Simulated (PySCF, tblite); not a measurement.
# C5H11AsO2S: geometry, infrared bands, NMR shifts, electronic excitations and core binding energies

Aim: predict the infrared bands, NMR shifts, electronic excitations and core binding energies of C5H11AsO2S (`CS(=O)(=O)[C@@H]1CC[AsH]C1`).

Programs: tblite 0.8.0 and PySCF 2.14.0, with density-fitted response routines of our own. Each step states its level of theory. These are calculated values for one molecule in the gas phase, unless marked as measured. Atoms are numbered from 0 throughout.

## (1) The molecule as given

20 atoms, charge 0, multiplicity 1; geometry from: force field or distance geometry start.

Bonds of the start (Å): C0–S1 1.78, S1–O2 1.50, S1–O3 1.52, S1–C4 1.79, C4–C5 1.46, C5–C6 1.48, C6–As7 1.98, As7–C8 1.97, C8–C4 1.49, C0–H9 1.12, C0–H10 1.12, C0–H11 1.11, C4–H12 1.10, C5–H13 1.11, C5–H14 1.12, C6–H15 1.11, C6–H16 1.11, As7–H17 1.57, C8–H18 1.13, C8–H19 1.09.

## (2) Optimising the geometry with GFN2-xTB

What the job is given:

```
{"job": {"kind": "relax", "xc": "GFN2-xTB", "basis": "xTB"}, "charge": 0, "multiplicity": 1}
C      2.579000    -0.510100    -0.260000
S      1.400800     0.807300    -0.087100
O      1.936100     2.003800     0.633000
O      0.950500     1.154000    -1.498500
C     -0.057900     0.113900     0.693500
C     -0.550500    -0.898100    -0.235100
C     -2.005000    -1.169800    -0.147300
As    -2.642400     0.697800    -0.024500
C     -0.982300     1.263200     0.869500
H      3.303100    -0.205200    -1.055200
H      3.126000    -0.593600     0.714400
H      2.075000    -1.466600    -0.530200
H      0.278400    -0.282700     1.668500
H      0.031700    -1.841200    -0.119600
H     -0.346500    -0.569100    -1.289200
H     -2.315700    -1.745400     0.744900
H     -2.342000    -1.617700    -1.110400
H     -2.599100     1.303700    -1.466900
H     -1.229400     1.339000     1.967500
H     -0.614900     2.227600     0.529600
```

Started as:

```console
> OMP_NUM_THREADS=1 python probes_run.py task.json out
```

One launch serves the whole session: the jobs run in the order shown.

Output:

```text
step      E/eV     max force
  0    -816.40878    4.991
  1    -816.98764    1.617
  2    -817.09625    1.139
  3    -817.23001    0.685
  4    -817.26488    0.679
  5    -817.29618    0.453
  6    -817.32803    0.386
  7    -817.35002    0.326
  8    -817.36860    0.319
  9    -817.38122    0.219
 10    -817.38912    0.180
 11    -817.39405    0.167
 12    -817.39850    0.159
 13    -817.40342    0.182
 14    -817.40855    0.184
 15    -817.41245    0.136
 16    -817.41476    0.120
 17    -817.41637    0.117
 18    -817.41814    0.109
 19    -817.42017    0.101
 20    -817.42220    0.102
 21    -817.42400    0.097
 22    -817.42559    0.076
 23    -817.42701    0.079
 24    -817.42838    0.085
 25    -817.42979    0.085
 26    -817.43122    0.081
 27    -817.43263    0.099
 28    -817.43400    0.100
 29    -817.43545    0.096
 30    -817.43697    0.106
 31    -817.43827    0.092
 32    -817.43908    0.068
 33    -817.43955    0.051
 34    -817.43995    0.043
 35    -817.44042    0.047
 36    -817.44088    0.056
 37    -817.44127    0.056
 38    -817.44161    0.051
 39    -817.44200    0.048
 40    -817.44245    0.064
 41    -817.44289    0.057
 42    -817.44327    0.045
 43    -817.44364    0.054
 44    -817.44402    0.050
 45    -817.44442    0.052
 46    -817.44474    0.043
 47    -817.44502    0.045
 48    -817.44531    0.042
 49    -817.44566    0.055
 50    -817.44608    0.057
 51    -817.44655    0.049
 52    -817.44714    0.059
 53    -817.44796    0.084
 54    -817.44914    0.110
 55    -817.45065    0.097
 56    -817.45228    0.096
 57    -817.45399    0.107
 58    -817.45571    0.097
 59    -817.45739    0.104
 60    -817.45871    0.088
 61    -817.45025    0.440
 62    -817.46043    0.070
 63    -817.46129    0.066
 64    -817.46291    0.277
 65    -817.46554    0.067
 66    -817.46666    0.069
 67    -817.46872    0.160
 68    -817.46985    0.069
 69    -817.47074    0.062
 70    -817.47256    0.065
 71    -817.47372    0.075
 72    -817.47468    0.068
 73    -817.47551    0.068
 74    -817.47626    0.064
 75    -817.47701    0.086
 76    -817.47779    0.059
 77    -817.47839    0.064
 78    -817.47892    0.052
 79    -817.47940    0.051
 80    -817.48010    0.061
 81    -817.48090    0.065
 82    -817.48157    0.067
 83    -817.48209    0.062
 84    -817.48263    0.061
 85    -817.48340    0.069
 86    -817.48438    0.086
 87    -817.48540    0.084
 88    -817.48637    0.092
 89    -817.48736    0.100
 90    -817.48826    0.091
 91    -817.48899    0.064
 92    -817.48943    0.038
 93    -817.48973    0.035
 94    -817.49001    0.044
 95    -817.49030    0.050
 96    -817.49056    0.042
 97    -817.49080    0.033
 98    -817.49102    0.036
 99    -817.49122    0.037
100    -817.49139    0.035
101    -817.49153    0.027
102    -817.49166    0.025
103    -817.49179    0.025
104    -817.49192    0.038
105    -817.49205    0.045
106    -817.49220    0.036
107    -817.49236    0.033
108    -817.49249    0.030
109    -817.49262    0.034
110    -817.49275    0.035
111    -817.49296    0.036
112    -817.49326    0.063
113    -817.49363    0.053
114    -817.49392    0.043
115    -817.49413    0.035
116    -817.49433    0.043
117    -817.49467    0.043
118    -817.49503    0.042
119    -817.49536    0.042
120    -817.49561    0.038
121    -817.49547    0.100
122    -817.49592    0.030
123    -817.49603    0.026
124    -817.49625    0.025
125    -817.49631    0.023
126    -817.49649    0.019
127    -817.49656    0.018
128    -817.49664    0.016
129    -817.49669    0.013
130    -817.49674    0.013
131    -817.49678    0.015
132    -817.49682    0.013
133    -817.49687    0.017
134    -817.49692    0.017
135    -817.49696    0.015
136    -817.49700    0.013
137    -817.49704    0.014
138    -817.49711    0.017
139    -817.49718    0.020
140    -817.49726    0.025
141    -817.49734    0.026
142    -817.49745    0.022
143    -817.49761    0.022
144    -817.49777    0.028
145    -817.49792    0.026
146    -817.49805    0.028
147    -817.49821    0.029
148    -817.49839    0.024
149    -817.49854    0.024
150    -817.49863    0.021
151    -817.49874    0.027
152    -817.49887    0.028
153    -817.49900    0.027
154    -817.49909    0.020
155    -817.49917    0.018
156    -817.49923    0.017
157    -817.49930    0.019
158    -817.49936    0.014
159    -817.49941    0.013
160    -817.49946    0.017
161    -817.49951    0.011
162    -817.49954    0.009
```

Relaxation path: (not every step is listed)

```tsv
step	energy from step 0 (eV)	largest force (eV/Å)
0	0.0000	4.9911
1	-0.5789	1.6170
2	-0.6875	1.1387
3	-0.8212	0.6847
4	-0.8561	0.6787
5	-0.8874	0.4526
6	-0.9193	0.3855
7	-0.9412	0.3257
8	-0.9598	0.3185
22	-1.0168	0.0765
36	-1.0321	0.0556
50	-1.0373	0.0567
64	-1.0541	0.2774
78	-1.0701	0.0517
92	-1.0806	0.0377
106	-1.0834	0.0364
120	-1.0868	0.0384
134	-1.0881	0.0166
148	-1.0896	0.0236
157	-1.0905	0.0193
158	-1.0906	0.0145
159	-1.0906	0.0135
160	-1.0907	0.0167
161	-1.0907	0.0106
162	-1.0908	0.0095
```

Close pairs (by a distance rule), those that changed most:

```tsv
bond	before (Å)	after (Å)	change (Å)
S1–O3	1.522	1.440	-0.081
As7–H17	1.565	1.492	-0.073
C4–C5	1.459	1.527	+0.068
S1–O2	1.496	1.438	-0.058
C0–S1	1.776	1.823	+0.047
C5–C6	1.482	1.526	+0.044
C0–H10	1.121	1.082	-0.039
C0–H9	1.118	1.083	-0.035
```

The end geometry stands in the next job.

## (3) Infrared spectrum with GFN2-xTB

What the job is given:

```
{"job": {"kind": "ir", "xc": "GFN2-xTB", "basis": "xTB"}, "charge": 0, "multiplicity": 1}
C      2.606036    -0.356424    -0.422131
S      1.268710     0.872291    -0.262656
O      1.799489     1.987993     0.472377
O      0.744159     1.137766    -1.577648
C     -0.028276     0.058897     0.735350
C     -0.587787    -1.101919    -0.084087
C     -2.105089    -0.985869    -0.200188
As    -2.489583     0.957264    -0.341850
C     -1.059283     1.140071     1.008691
H      3.373422     0.091231    -1.040685
H      2.988773    -0.556259     0.569838
H      2.218900    -1.252300    -0.887884
H      0.488902    -0.257456     1.641759
H     -0.292483    -2.064686     0.341651
H     -0.163804    -1.028030    -1.089098
H     -2.590173    -1.359097     0.708045
H     -2.483502    -1.567527    -1.041798
H     -1.610524     1.168662    -1.528255
H     -1.504325     1.006461     2.001640
H     -0.578709     2.119609     0.993893
```

Output:

```text
mode    cm-1     km/mol
  1      40.7      3.36
  2      82.4      2.58
  3     101.4      0.34
  4     150.3      2.64
  5     184.0      1.75
  6     223.3      7.68
  7     256.8      8.06
  8     286.6      1.45
  9     341.9      3.40
 10     350.1      7.82
 11     448.0     89.91
 12     469.7     61.27
 13     528.9     39.45
 14     565.6     43.91
 15     593.9     22.04
 16     641.5     14.40
 17     687.4    103.42
 18     716.8      1.20
 19     726.7     95.09
 20     793.5     23.08
 21     835.8    128.15
 22     846.1      7.80
 23     862.2      0.33
 24     923.2     13.37
 25     958.7      7.89
 26    1027.6      5.11
 27    1067.2      5.14
 28    1095.1      2.27
 29    1112.1    269.11
 30    1143.9      8.14
 31    1153.6      5.97
 32    1176.8      3.87
 33    1215.4     26.64
 34    1243.1    420.10
 35    1258.9     31.59
 36    1264.8     22.28
 37    1267.8     14.20
 38    1334.3      3.06
 39    1422.4      4.42
 40    1436.7     10.76
 41    1445.9      1.35
 42    1451.6      0.55
 43    1478.0      1.12
 44    2027.4    429.58
 45    2904.4     32.08
 46    2921.3     45.96
 47    2945.6     17.82
 48    2958.6     78.25
 49    2962.9     14.36
 50    2973.9      6.06
 51    2975.3     50.95
 52    3068.6      1.19
 53    3084.3      1.93
 54    3091.2      7.65
```

Which atoms move in the most intense modes:

```tsv
cm⁻¹	km/mol	atoms
448	89.9	C0 22 %, O2 18 %, S1 18 %, O3 16 %
687	103.4	C0 22 %, S1 19 %, H17 17 %, C8 11 %
727	95.1	S1 22 %, C0 13 %, C8 13 %, H17 12 %
836	128.2	H9 34 %, C0 12 %
1112	269.1	O3 35 %, O2 31 %, S1 25 %
1243	420.1	S1 40 %, O2 28 %, O3 21 %
2027	429.6	H17 99 %
2959	78.2	H12 61 %, H13 20 %
```

## (4) Optimising the geometry at PBE0-D3(BJ)/def2-SVP

What the job is given:

```
{"job": {"xc": "PBE0", "basis": "def2-SVP", "d3": "d3bj", "grid": 1, "shake": 0.01, "kind": "geom"}, "charge": 0, "multiplicity": 1}
C      2.626450    -0.381980    -0.417950
S      1.263030     0.867760    -0.264810
O      1.779290     1.985670     0.463720
O      0.777390     1.140020    -1.581170
C     -0.031090     0.052220     0.724800
C     -0.591700    -1.097100    -0.086470
C     -2.095510    -0.987870    -0.199950
As    -2.474120     0.962720    -0.346900
C     -1.061110     1.145480     1.028040
H      3.370730     0.088800    -1.030660
H      2.979910    -0.559180     0.578660
H      2.224700    -1.251380    -0.881180
H      0.460620    -0.247240     1.632160
H     -0.309170    -2.061920     0.348660
H     -0.168250    -1.038790    -1.088840
H     -2.590700    -1.345040     0.715520
H     -2.481560    -1.556410    -1.043850
H     -1.619780     1.174500    -1.522430
H     -1.506470     0.998630     2.003930
H     -0.603650     2.126510     0.998810
```

Output:

```text
step   0  E = -2980.15424132  max force = 0.045377
step   1  E = -2980.16577918  max force = 0.010799
step   2  E = -2980.16678201  max force = 0.004646
step   3  E = -2980.16686069  max force = 0.001323
step   4  E = -2980.16688260  max force = 0.000352
step   5  E = -2980.16690000  max force = 0.001724
step   6  E = -2980.16690900  max force = 0.002603
step   7  E = -2980.16685720  max force = 0.002875
step   8  E = -2980.16682568  max force = 0.001681
step   9  E = -2980.16685133  max force = 0.001074
step  10  E = -2980.16683569  max force = 0.002511
step  11  E = -2980.16683902  max force = 0.002757
step  12  E = -2980.16685708  max force = 0.001617
step  13  E = -2980.16686685  max force = 0.001731
step  14  E = -2980.16687675  max force = 0.000438
step  15  E = -2980.16688444  max force = 0.000244
step  16  E = -2980.16689332  max force = 0.000324
step  17  E = -2980.16690389  max force = 0.000328
step  18  E = -2980.16691697  max force = 0.000341
optimisation converged
```

Run time: 15 min. Hardware: 1 thread of Arm Neoverse N1, shared host; peak memory 1 GiB.

Along the way: (the energy doesn't fall at every step)

```tsv
step	energy from step 0 (eV)	largest force component (eV/Å)
0	0.0000	2.3334
1	-0.3140	0.5553
2	-0.3412	0.2389
3	-0.3434	0.0680
4	-0.3440	0.0181
5	-0.3445	0.0887
6	-0.3447	0.1339
7	-0.3433	0.1478
8	-0.3424	0.0864
9	-0.3431	0.0552
10	-0.3427	0.1291
11	-0.3428	0.1418
12	-0.3433	0.0831
13	-0.3436	0.0890
14	-0.3438	0.0225
15	-0.3440	0.0125
16	-0.3443	0.0167
17	-0.3446	0.0169
18	-0.3449	0.0175
```

Distances of close pairs at the start and the end, largest changes first:

```tsv
bond	before (Å)	after (Å)	change (Å)
C0–S1	1.856	1.785	-0.071
As7–H17	1.469	1.527	+0.058
S1–O3	1.429	1.464	+0.035
C0–H11	1.064	1.097	+0.033
S1–O2	1.431	1.462	+0.031
C4–H12	1.075	1.102	+0.027
C0–H9	1.073	1.098	+0.025
C0–H10	1.072	1.097	+0.025
```

The end geometry stands in the next job.

```tsv
at the end point	value
point group (found at 0.08 Å tolerance)	C1
rotational constants (GHz, main isotopes)	2.184, 0.577, 0.531
dipole moment (D)	4.78
```

## (5) NMR shieldings: PBE0/pcSseg-1

What the job is given:

```
{"job": {"kind": "nmr", "xc": "PBE0", "basis": "pcSseg-1"}, "charge": 0, "multiplicity": 1}
C      2.695315    -0.845851    -0.784577
S      1.522908     0.500017    -0.762359
O      2.149428     1.611412    -0.048229
O      1.036589     0.689984    -2.130357
C      0.144898    -0.106539     0.254999
C     -0.570570    -1.276536    -0.443185
C     -2.077150    -1.158148    -0.254503
As    -2.515164     0.764190    -0.414513
C     -0.791768     1.089556     0.503205
H      3.523891    -0.486798    -1.409658
H      3.044753    -1.039667     0.237113
H      2.237085    -1.734693    -1.235864
H      0.627953    -0.413095     1.196307
H     -0.185883    -2.243652    -0.079003
H     -0.350542    -1.217291    -1.521711
H     -2.392724    -1.472053     0.753946
H     -2.638061    -1.764001    -0.980425
H     -1.917822     0.894773    -1.813395
H     -1.003600     1.181597     1.578113
H     -0.341117     2.044050     0.194396
```

Level: GIAO PBE0/pcSseg-1 NMR shielding, non-relativistic, gas phase.

Output:

```text
coarse grid: 77104 points
cycle   1  E = -2980.2468054531  dE =  8.713e-01  |g| = 1.332e+00  |ddm| = 4.315e+00
cycle   2  E = -2979.5789249416  dE =  6.679e-01  |g| = 2.266e+00  |ddm| = 3.056e+00
cycle   3  E = -2980.4920566660  dE = -9.131e-01  |g| = 3.151e-01  |ddm| = 2.369e+00
cycle   4  E = -2980.5083550924  dE = -1.630e-02  |g| = 1.110e-01  |ddm| = 3.347e-01
cycle   5  E = -2980.5106915395  dE = -2.336e-03  |g| = 3.104e-02  |ddm| = 1.229e-01
cycle   6  E = -2980.5109296992  dE = -2.382e-04  |g| = 8.428e-03  |ddm| = 3.592e-02
cycle   7  E = -2980.5109430618  dE = -1.336e-05  |g| = 3.355e-03  |ddm| = 9.511e-03
cycle   8  E = -2980.5109450832  dE = -2.021e-06  |g| = 1.089e-03  |ddm| = 3.478e-03
final grid: 162368 points
cycle   9  E = -2980.5111319588  dE =  3.090e-07  |g| = 2.101e-03  |ddm| = 4.778e-03
cycle  10  E = -2980.5111294925  dE =  2.466e-06  |g| = 4.210e-03  |ddm| = 5.038e-03
cycle  11  E = -2980.5111327953  dE = -3.303e-06  |g| = 2.702e-04  |ddm| = 3.392e-03
cycle  12  E = -2980.5111328125  dE = -1.721e-08  |g| = 2.462e-05  |ddm| = 2.589e-04
cycle  13  E = -2980.5111328126  dE = -1.087e-10  |g| = 1.396e-05  |ddm| = 3.934e-05
converged SCF energy = -2980.5111328126

GIAO shielding tensors (ppm)
atom      isotropic    diamagn.    paramagn.     s11        s22        s33       span
  0 C      141.501     255.496    -113.995    115.250    123.450    185.803     70.553
  1 S      180.485    1053.366    -872.881     24.273    178.718    338.465    314.192
  2 O      122.756     400.196    -277.440     62.460    101.059    204.748    142.288
  3 O      138.856     401.416    -262.560     66.908    150.737    198.923    132.015
  4 C      115.663     257.892    -142.229     85.168    112.737    149.084     63.916
  5 C      148.378     249.602    -101.224    116.692    160.281    168.162     51.470
  6 C      156.495     248.791     -92.296    126.110    168.592    174.783     48.673
  7 As    1460.407    2875.126   -1414.720   1272.059   1527.098   1582.063    310.004
  8 C      161.769     247.640     -85.871    128.267    170.628    186.414     58.147
  9 H       28.449      25.673       2.776     25.546     25.924     33.878      8.332
 10 H       29.015      30.052      -1.038     25.765     26.540     34.738      8.973
 11 H       28.782      30.597      -1.816     24.426     28.662     33.257      8.831
 12 H       28.260      35.523      -7.263     25.293     26.449     33.038      7.745
 13 H       28.996      31.814      -2.818     22.617     28.227     36.145     13.528
 14 H       29.114      32.994      -3.880     24.372     28.658     34.312      9.940
 15 H       29.876      30.290      -0.414     24.096     27.495     38.037     13.942
 16 H       29.290      29.211       0.079     23.351     26.580     37.938     14.587
 17 H       27.725      29.919      -2.194     21.176     24.589     37.410     16.233
 18 H       29.668      31.059      -1.391     22.827     27.886     38.290     15.463
 19 H       28.484      30.971      -2.487     22.161     28.339     34.951     12.790
```

It took 1.8 min on 1 thread of Arm Neoverse N1, shared host; peak memory 1.3 GiB.

Shifts follow as δ = σ(reference) − σ, with reference shieldings (ppm) from runs at the same level and on the same kind of geometry: ¹H TMS 31.27, ¹³C TMS 184.4, ¹⁷O H2O 334.6, ³³S CS2 496, ⁷⁵As AsH3 1910. The references are single molecules in the gas phase, so shifts against H2O, NH3, PH3, H3PO4 or CFCl3 are not on the usual liquid scales and can be off by tens of ppm. Shifts against hydride references such as AlH4− lie on their own scale. Atoms listed in one row are averaged.

```tsv
atoms	environment	σ (ppm)	δ (ppm)
C4	sp3 CH bonded to S	115.7	68.7
C0	methyl carbon bonded to S	141.5	42.9
C5	sp3 CH2 in a ring	148.4	36.0
C6	sp3 CH2 bonded to As	156.5	27.9
C8	sp3 CH2 bonded to As	161.8	22.6
H17	hydrogen on an arsenic bonded to 2 C, in a 5-membered ring	27.72	3.54
H12	hydrogen on an sp3 CH bonded to S	28.26	3.01
H19	hydrogen on an sp3 CH2 bonded to As	28.48	2.78
H9, H10, H11	hydrogen on a methyl carbon bonded to S	28.75	2.52
H13	hydrogen on an sp3 CH2 in a ring	29.00	2.27
H14	hydrogen on an sp3 CH2 in a ring	29.11	2.15
H16	hydrogen on an sp3 CH2 bonded to As	29.29	1.98
H18	hydrogen on an sp3 CH2 bonded to As	29.67	1.60
H15	hydrogen on an sp3 CH2 bonded to As	29.88	1.39
S1	sulfone sulfur	180	315
O2	S=O oxygen	122.8	211.8
O3	S=O oxygen	138.9	195.7
As7	arsenic bonded to 2 C, H, in a 5-membered ring	1460	450
```

Charges from the same density, by scheme (e):

```tsv
atoms	Mulliken	IAO	Hirshfeld	ESP fit
C0	-0.36	-0.63	-0.12	-0.60
S1	0.95	1.96	0.52	1.10
O2	-0.55	-0.89	-0.33	-0.59
O3	-0.55	-0.89	-0.32	-0.57
C4	-0.41	-0.30	-0.04	-0.13
C5	-0.17	-0.27	-0.08	0.02
C6	-0.35	-0.43	-0.12	-0.05
As7	0.08	0.35	0.17	-0.20
C8	-0.31	-0.45	-0.12	-0.06
```

Mayer bond orders: C0–S1 0.90, S1–O2 1.68, S1–O3 1.67, S1–C4 0.84, C4–C5 0.95, C5–C6 1.02, C6–As7 1.00, As7–C8 1.00, C8–C4 0.96.

Ring of atoms C4, C5, C6, As7, C8: NICS(0) -5.7, NICS(1) -4.3, NICS(1)zz -3.3 ppm (means of both faces).

(Part 1 of 2 ends here.)
